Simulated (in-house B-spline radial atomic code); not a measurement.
# Og⁵⁴⁺: excited configurations in jj coupling

Wanted: excitation energies of Og⁵⁴⁺ as differences of total energies (ΔSCF).

Program: in-house B-spline radial atomic code version 1. Level of theory: Dirac-Hartree-Fock, average of configuration, Fermi nucleus, basis-set limit. These are calculated values, not measurements, unless marked.

### Step 1. The atom as given

* element: oganesson (Z = 118)
* charge: +54
* electrons: 64
* configuration: 1s2 2s2 2p6 3s2 3p6 3d10 4s2 4p6 4d10 4f14 5s2 5p-2
* Hamiltonian: Dirac-Coulomb
* nucleus: Fermi, rms radius 6.135 fm

In configurations, a minus sign after the shell means j = l − 1/2 and a plus sign j = l + 1/2; the count of electrons follows.

The configuration is taken from the isoelectronic series, and need not be the lowest at this charge.

Settings, as recorded:

```ini
Z = 118
electrons = 64.0
configuration = 1s2 2s2 2p6 3s2 3p6 3d10 4s2 4p6 4d10 4f14 5s2 5p-2
hamiltonian = dirac
method = hf
spin_polarised = False
nucleus = fermi
rms_radius = 6.1351936736526005
mass_number = 295
atomic_mass = 295.216178
speed_of_light = 137.035999084
```

From the earlier run of the reference: total energy -53041.943359 hartree. Levels, eight at most:

```tsv
orbital	occupation	energy (eV)	<r> (bohr)
4p1/2	2	-5695.58	0.2004
4p3/2	4	-4593.90	0.2438
4d3/2	4	-4174.77	0.2337
4d5/2	6	-4003.26	0.2444
4f5/2	6	-3465.70	0.2218
4f7/2	8	-3413.44	0.2267
5s1/2	2	-3002.95	0.3812
5p1/2	2	-2876.69	0.3816
```

### Step 2. Configuration 1s2 2s2 2p6 3s2 3p6 3d10 4s2 4p6 4d10 4f-6 4f+7 5s2 5p-2 8p+1

The settings differ from step 1 so:

```diff
@@ -2,3 +2,3 @@
 electrons = 64.0
-configuration = 1s2 2s2 2p6 3s2 3p6 3d10 4s2 4p6 4d10 4f14 5s2 5p-2
+configuration = 1s2 2s2 2p6 3s2 3p6 3d10 4s2 4p6 4d10 4f-6 4f+7 5s2 5p-2 8p+1
 hamiltonian = dirac
```

The program writes no log. Results of the run, from its result record (rounded, main fields):

```text
{
  "status": "converged",
  "scf [iteration, energy, orbital gradient]": [
    [1, -52663.8253297, 12.6],
    [2, -52927.6421276, 2.69],
    [3, -52943.9423899, 0.966],
    [4, -52946.2470179, 0.365],
    [5, -52946.5853955, 0.0943],
    [6, -52946.6121244, 0.00157],
    [7, -52946.612129, 5.39e-05],
    [8, -52946.612129, 2.68e-06],
    [9, -52946.612129, 2.8e-08]
  ],
  "energy [hartree]": {"total": -52946.612129, "kinetic": 81738.148433, "nuclear": -146425.725471, "coulomb": 12389.6504149, "exact_exchange": -648.685505751},
  "breit [hartree]": {"gaunt": 108.1952, "retardation": -10.56775, "frequency_dependence": -3.135075},
  "qed [hartree]": {"uehling": -46.86664, "wichmann_kroll": 3.026862},
  "recoil [hartree]": 0.04342285,
  "orbitals [hartree, bohr; first row names the columns]": [
    ["name", "occ", "eps", "<r>"],
    ["1s1/2", 2.0, -8273.0688, 0.0088237],
    ["2s1/2", 2.0, -1805.9855, 0.036109],
    ["2p1/2", 2.0, -1769.1744, 0.027423],
    ["2p3/2", 4.0, -1225.5176, 0.041944],
    ["3s1/2", 2.0, -556.30865, 0.096525],
    ["3p1/2", 2.0, -537.17067, 0.088554],
    ["3p3/2", 4.0, -402.71437, 0.11413],
    ["3d3/2", 4.0, -371.7416, 0.097053],
    ["3d5/2", 6.0, -350.41832, 0.10372],
    ["4s1/2", 2.0, -221.75892, 0.20538],
    ["4p1/2", 2.0, -212.09392, 0.19993],
    ["4p3/2", 4.0, -171.27561, 0.24293],
    ["4d3/2", 4.0, -155.99725, 0.23268],
    ["4d5/2", 6.0, -149.50509, 0.24333],
    ["4f5/2", 6.0, -130.07041, 0.2204],
    ["4f7/2", 7.0, -128.07047, 0.22526],
    ["5s1/2", 2.0, -112.10619, 0.37893],
    ["5p1/2", 2.0, -107.46978, 0.37917],
    ["8p3/2", 1.0, -29.931708, 1.3647]
  ],
  "sum_r [bohr^k]": {"-1": 1242.47, "1": 12.10287, "2": 4.805079},
  "energy_minus_base [hartree]": 95.3312304
}
```

Run time: 0.9 s. Hardware: 1 thread, shared host.

energy_minus_base is the energy less that of the reference run.

### Step 3. Configuration 1s2 2s2 2p6 3s2 3p6 3d10 4s2 4p6 4d10 4f14 5s2 5p-1 5p+1

The settings differ from step 2 so:

```diff
@@ -2,3 +2,3 @@
 electrons = 64.0
-configuration = 1s2 2s2 2p6 3s2 3p6 3d10 4s2 4p6 4d10 4f-6 4f+7 5s2 5p-2 8p+1
+configuration = 1s2 2s2 2p6 3s2 3p6 3d10 4s2 4p6 4d10 4f14 5s2 5p-1 5p+1
 hamiltonian = dirac
```

Result record:

```text
{
  "status": "converged",
  "scf [iteration, energy, orbital gradient]": [
    [1, -52742.3372144, 13.7],
    [2, -53006.3625423, 3.22],
    [3, -53024.6106383, 1.19],
    [4, -53027.1070743, 0.435],
    [5, -53027.4553721, 0.117],
    [6, -53027.4860253, 0.0021],
    [7, -53027.4860319, 4.88e-05],
    [8, -53027.4860319, 2.16e-06],
    [9, -53027.4860319, 3.56e-08]
  ],
  "energy [hartree]": {"total": -53027.4860319, "kinetic": 81751.490866, "nuclear": -146677.13415, "coulomb": 12551.5469967, "exact_exchange": -653.389744563},
  "breit [hartree]": {"gaunt": 108.1014, "retardation": -10.57399, "frequency_dependence": -3.160748},
  "qed [hartree]": {"uehling": -46.82295, "wichmann_kroll": 3.023663},
  "recoil [hartree]": 0.04361854,
  "orbitals [hartree, bohr; first row names the columns]": [
    ["name", "occ", "eps", "<r>"],
    ["1s1/2", 2.0, -8270.6196, 0.0088235],
    ["2s1/2", 2.0, -1803.2017, 0.036107],
    ["2p1/2", 2.0, -1766.3704, 0.027422],
    ["2p3/2", 4.0, -1222.7057, 0.04194],
    ["3s1/2", 2.0, -553.40691, 0.096532],
    ["3p1/2", 2.0, -534.1832, 0.088573],
    ["3p3/2", 4.0, -399.89176, 0.11417],
    ["3d3/2", 4.0, -368.7906, 0.097073],
    ["3d5/2", 6.0, -347.59451, 0.10378],
    ["4s1/2", 2.0, -219.33275, 0.20574],
    ["4p1/2", 2.0, -209.50506, 0.20059],
    ["4p3/2", 4.0, -169.11478, 0.24359],
    ["4d3/2", 4.0, -153.65043, 0.23347],
    ["4d5/2", 6.0, -147.38744, 0.24426],
    ["4f5/2", 6.0, -127.61634, 0.22161],
    ["4f7/2", 8.0, -125.71515, 0.22656],
    ["5s1/2", 2.0, -110.46704, 0.38127],
    ["5p1/2", 1.0, -105.98566, 0.38119],
    ["5p3/2", 1.0, -91.246152, 0.44296]
  ],
  "sum_r [bohr^k]": {"-1": 1244.599, "1": 11.06566, "2": 2.867298},
  "energy_minus_base [hartree]": 14.4573274
}
```

Wall time 0.85 s (1 thread, shared host).

### Step 4. Run with 1s2 2s2 2p6 3s2 3p6 3d10 4s2 4p6 4d10 4f14 5s2 5p+2

The settings differ from step 3 so:

```diff
@@ -2,3 +2,3 @@
 electrons = 64.0
-configuration = 1s2 2s2 2p6 3s2 3p6 3d10 4s2 4p6 4d10 4f14 5s2 5p-1 5p+1
+configuration = 1s2 2s2 2p6 3s2 3p6 3d10 4s2 4p6 4d10 4f14 5s2 5p+2
 hamiltonian = dirac
```

Result record:

```text
{
  "status": "converged",
  "scf [iteration, energy, orbital gradient]": [
    [1, -52726.3733044, 12.5],
    [2, -52992.1879624, 2.82],
    [3, -53010.0218598, 1.06],
    [4, -53012.4860764, 0.407],
    [5, -53012.8352133, 0.0985],
    [6, -53012.8649702, 0.00199],
    [7, -53012.8649766, 4.6e-05],
    [8, -53012.8649766, 2.15e-06],
    [9, -53012.8649766, 3.43e-08]
  ],
  "energy [hartree]": {"total": -53012.8649766, "kinetic": 81680.6988998, "nuclear": -146572.742711, "coulomb": 12532.7334443, "exact_exchange": -653.554609406},
  "breit [hartree]": {"gaunt": 107.9697, "retardation": -10.57433, "frequency_dependence": -3.19111},
  "qed [hartree]": {"uehling": -46.78704, "wichmann_kroll": 3.020972},
  "recoil [hartree]": 0.04383085,
  "orbitals [hartree, bohr; first row names the columns]": [
    ["name", "occ", "eps", "<r>"],
    ["1s1/2", 2.0, -8271.2479, 0.0088233],
    ["2s1/2", 2.0, -1803.6075, 0.036105],
    ["2p1/2", 2.0, -1766.7246, 0.027423],
    ["2p3/2", 4.0, -1223.1035, 0.041938],
    ["3s1/2", 2.0, -553.75037, 0.096523],
    ["3p1/2", 2.0, -534.46294, 0.08858],
    ["3p3/2", 4.0, -400.23524, 0.11415],
    ["3d3/2", 4.0, -369.10574, 0.097066],
    ["3d5/2", 6.0, -347.92549, 0.10377],
    ["4s1/2", 2.0, -219.63, 0.20567],
    ["4p1/2", 2.0, -209.70221, 0.2006],
    ["4p3/2", 4.0, -169.40732, 0.24342],
    ["4d3/2", 4.0, -153.88163, 0.23325],
    ["4d5/2", 6.0, -147.65815, 0.24413],
    ["4f5/2", 6.0, -127.87114, 0.22143],
    ["4f7/2", 8.0, -125.98928, 0.22644],
    ["5s1/2", 2.0, -110.57806, 0.38136],
    ["5p3/2", 2.0, -91.351317, 0.44267]
  ],
  "sum_r [bohr^k]": {"-1": 1243.713, "1": 11.12237, "2": 2.920698},
  "energy_minus_base [hartree]": 29.0783827
}
```

Run time: 0.8 s. Hardware: 1 thread, shared host.

### Step 5. Energies above the reference

| net move | configuration | energy above the reference (eV) | largest <r> (bohr) |
| --- | --- | --- | --- |
| 5p1/2 → 5p3/2 | 1s2 2s2 2p6 3s2 3p6 3d10 4s2 4p6 4d10 4f14 5s2 5p-1 5p+1 | 393.40 | 0.443 |
| 2×5p1/2 → 2×5p3/2 | 1s2 2s2 2p6 3s2 3p6 3d10 4s2 4p6 4d10 4f14 5s2 5p+2 | 791.26 | 0.443 |
| 4f7/2 → 8p3/2 | 1s2 2s2 2p6 3s2 3p6 3d10 4s2 4p6 4d10 4f-6 4f+7 5s2 5p-2 8p+1 | 2594.09 | 1.36 |

What this shows: The lowest of them is 5p1/2 → 5p3/2 at 393.40 eV and the highest 4f7/2 → 8p3/2 at 2594.09 eV. These are averages over configurations, without correlation, not spectroscopic levels.
